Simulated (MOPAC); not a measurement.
# MNDO run of SiHCl2O (SMILES [O][SiH](Cl)Cl)

Aim: the vertical ionisation energy of SiHCl2O at MNDO, from 2 runs. 

The calculation is run with MOPAC 23.2.5.

13 further runs of the same task are left out: 13 set aside as unsound or not needed.

### 1 The system as given

SiHCl2O has 5 atoms, charge 0, and is taken as a doublet. As SMILES, `[O][SiH](Cl)Cl`. Geometry: optimised at MNDO.

Bond lengths: O1–Si2 1.655 Å, Si2–Cl3 2.096 Å, Si2–Cl4 2.096 Å, Si2–H5 1.373 Å. Angles: O1–Si2–Cl3 108.0°, O1–Si2–Cl4 108.0°, Cl3–Si2–Cl4 107.7°, O1–Si2–H5 110.5°, Cl3–Si2–H5 111.3°, Cl4–Si2–H5 111.3°.

### 2 The harmonic vibrations at MNDO

Contents of input.mop:

```
UHF FORCE CHARGE=0 THERMO DOUBLET MNDO THREADS=1 AUX(PRECISION=6)
Cl2HOSi, MNDO
[O][SiH](Cl)Cl
O 0.026740 1 -0.713396 1 1.515234 1
Si 0.147955 1 -0.058070 1 0.000171 1
Cl -0.528422 1 1.923784 1 0.096083 1
Cl -1.147445 1 -1.111984 1 -1.267016 1
H 1.443339 1 -0.120575 1 -0.449110 1
```

The run is started by

```console
$ mopac input.mop
```

input.out:

```text
MOPAC v23.2.5
MNDO CALCULATION RESULTS
[...]
           Empirical Formula: H O Si Cl2  =     5 atoms
      MOLECULAR POINT GROUP   :   Cs
[...]
 DIPOLE           X         Y         Z       TOTAL
 POINT-CHG.    -0.269    -1.628     2.616     3.093
 HYBRID         0.071     0.077    -0.123     0.162
 SUM           -0.199    -1.551     2.492     2.942
          GRADIENT NORM =   0.01849
[...]
          ZERO POINT ENERGY       9.456 KCAL/MOL
[...]
 FREQUENCY           155.67         Si2 -- Cl3         +29.8% (149.6%)      0.4%
[...]
 FREQUENCY           219.70         O 1 -- Si2         +53.8% ( 99.7%)      0.0%
[...]
 FREQUENCY           761.81         Si2 -- H 5         +85.5% ( 98.8%)      0.0%
[...]
 FREQUENCY           776.59         Si2 -- H 5         +90.3% ( 94.1%)      1.2%
[...]
 FREQUENCY           966.41         O 1 -- Si2         +62.4% ( 97.5%)     99.7%
[...]
 FREQUENCY          2366.93         Si2 -- H 5         +99.5% (100.0%)    100.0%
[...]
   TEMP. (K)   PARTITION FUNCTION   H.O.F.    ENTHALPY  HEAT CAPACITY ENTROPY
                                   KCAL/MOL   CAL/MOLE    CAL/K/MOL  CAL/K/MOL
 298.00  VIB.     0.4939D+01                  1397.1555     9.5404     7.8623
         ROT.     0.1966D+06                   888.2803     2.9808    27.2027
         INT.     0.9710D+06                  2285.4358    12.5213    35.0649
         TRA.     0.1208D+28                  1480.4672     4.9680    40.1582
         TOT.                      -90.302    3765.9030    17.4893    75.2231
 200.00  VIB.     0.2308D+01                   593.4897     6.7113     4.6297
         ROT.     0.1081D+06                   596.1613     2.9808    26.0140
[...]
           FORCE CONSTANT IN CARTESIAN COORDINATES (Millidynes/A)
    ATOM   CHEMICAL       X               Y               Z
   NUMBER   SYMBOL  FORCE CONSTANT  FORCE CONSTANT  FORCE CONSTANT
      1       O        5.547905        0.318005        0.306885
      2      Si        6.796343        4.370985        4.611419
      3      Cl        0.473340        2.744474        0.173221
      4      Cl        0.473892        0.684602        2.232541
      5       H        0.713164        1.026398        2.144039
[...]
 * JOB ENDED NORMALLY *
[...]
```

Run time: 0.38 s. Hardware: 1 thread of AMD EPYC 7R43 (Zen 3), shared host.

### 3 The singlet cation: a single-point energy at MNDO

Contents of job.mop:

```
CHARGE=1 1SCF DISP MNDO AUX(PRECISION=6) THREADS=1
Cl2HOSi, MNDO

O 0.026740 1 -0.713396 1 1.515234 1
Si 0.147955 1 -0.058070 1 0.000171 1
Cl -0.528422 1 1.923784 1 0.096083 1
Cl -1.147445 1 -1.111984 1 -1.267016 1
H 1.443339 1 -0.120575 1 -0.449110 1
```

The run is started by

```console
$ mopac job.mop
```

job.out:

```text
MOPAC v23.2.5
MNDO CALCULATION RESULTS
[...]
           Empirical Formula: H O Si Cl2  =     5 atoms
      MOLECULAR POINT GROUP   :   Cs
[...]
     SCF FIELD WAS ACHIEVED
[...]
                              SUM =        231.49380 KCAL/MOL = FINAL HEAT OF FORMATION
          TOTAL ENERGY            =      -1120.86758 EV
          ELECTRONIC ENERGY       =      -2343.92434 EV
          CORE-CORE REPULSION     =       1223.05676 EV
          COSMO AREA              =        119.70 SQUARE ANGSTROMS
          COSMO VOLUME            =        109.38 CUBIC ANGSTROMS
          IONIZATION POTENTIAL    =         18.271368 EV
          HOMO LUMO ENERGIES (EV) =        -18.271-12.518
          NO. OF FILLED LEVELS    =         12
          MOLECULAR WEIGHT        =        115.9988         POINT GROUP:  Cs
[...]
                             CARTESIAN COORDINATES
   1    O        0.026740000    -0.713396000     1.515234000
   2   Si        0.147955000    -0.058070000     0.000171000
   3   Cl       -0.528422000     1.923784000     0.096083000
   4   Cl       -1.147445000    -1.111984000    -1.267016000
   5    H        1.443339000    -0.120575000    -0.449110000
           Empirical Formula: H O Si Cl2  =     5 atoms
      MOLECULAR POINT GROUP   :   Cs
[...]
              NET ATOMIC CHARGES AND DIPOLE CONTRIBUTIONS
  ATOM NO.   TYPE          CHARGE      No. of ELECS.   s-Pop       p-Pop
    1          O           0.087168        5.9128     1.92662     3.98621
    2         Si           1.280936        2.7191     1.06337     1.65569
    3         Cl          -0.208271        7.2083     1.98976     5.21851
    4         Cl          -0.213535        7.2135     1.98973     5.22381
    5          H           0.053702        0.9463     0.94630
 DIPOLE           X         Y         Z       TOTAL
 POINT-CHG.     5.209    -2.118     2.457     6.137
 HYBRID        -0.055    -0.083     0.214     0.236
 SUM            5.154    -2.201     2.671     6.208
[...]
 * JOB ENDED NORMALLY *
[...]
```

Run time: 0.08 s. Hardware: 1 thread of AMD EPYC 7R43 (Zen 3), shared host.

### 4 Outcome

Level: MNDO.

```
                                          quantity           value
                    run 2, MNDO: heat of formation  -90.3 kcal/mol
           run 2, MNDO: lowest harmonic wavenumber        156 cm⁻¹
          run 2, MNDO: highest harmonic wavenumber       2367 cm⁻¹
                    run 2, MNDO: zero-point energy     39.6 kJ/mol
                      singlet cation: total energy    -41.19112 Eh
                       singlet cation: HOMO energy       -18.27 eV
                       singlet cation: LUMO energy       -12.52 eV
                     singlet cation: HOMO–LUMO gap         5.75 eV
                 singlet cation: heat of formation  231.5 kcal/mol
vertical ionisation energy (to the singlet cation)       13.954 eV
```

What this shows: The vertical ionisation energy comes to 13.95 eV (322 kcal/mol). Only the singlet of the ionised species was computed; a triplet could lie lower. All 9 modes (run 2, MNDO) are real, so the shape is a minimum at this level.
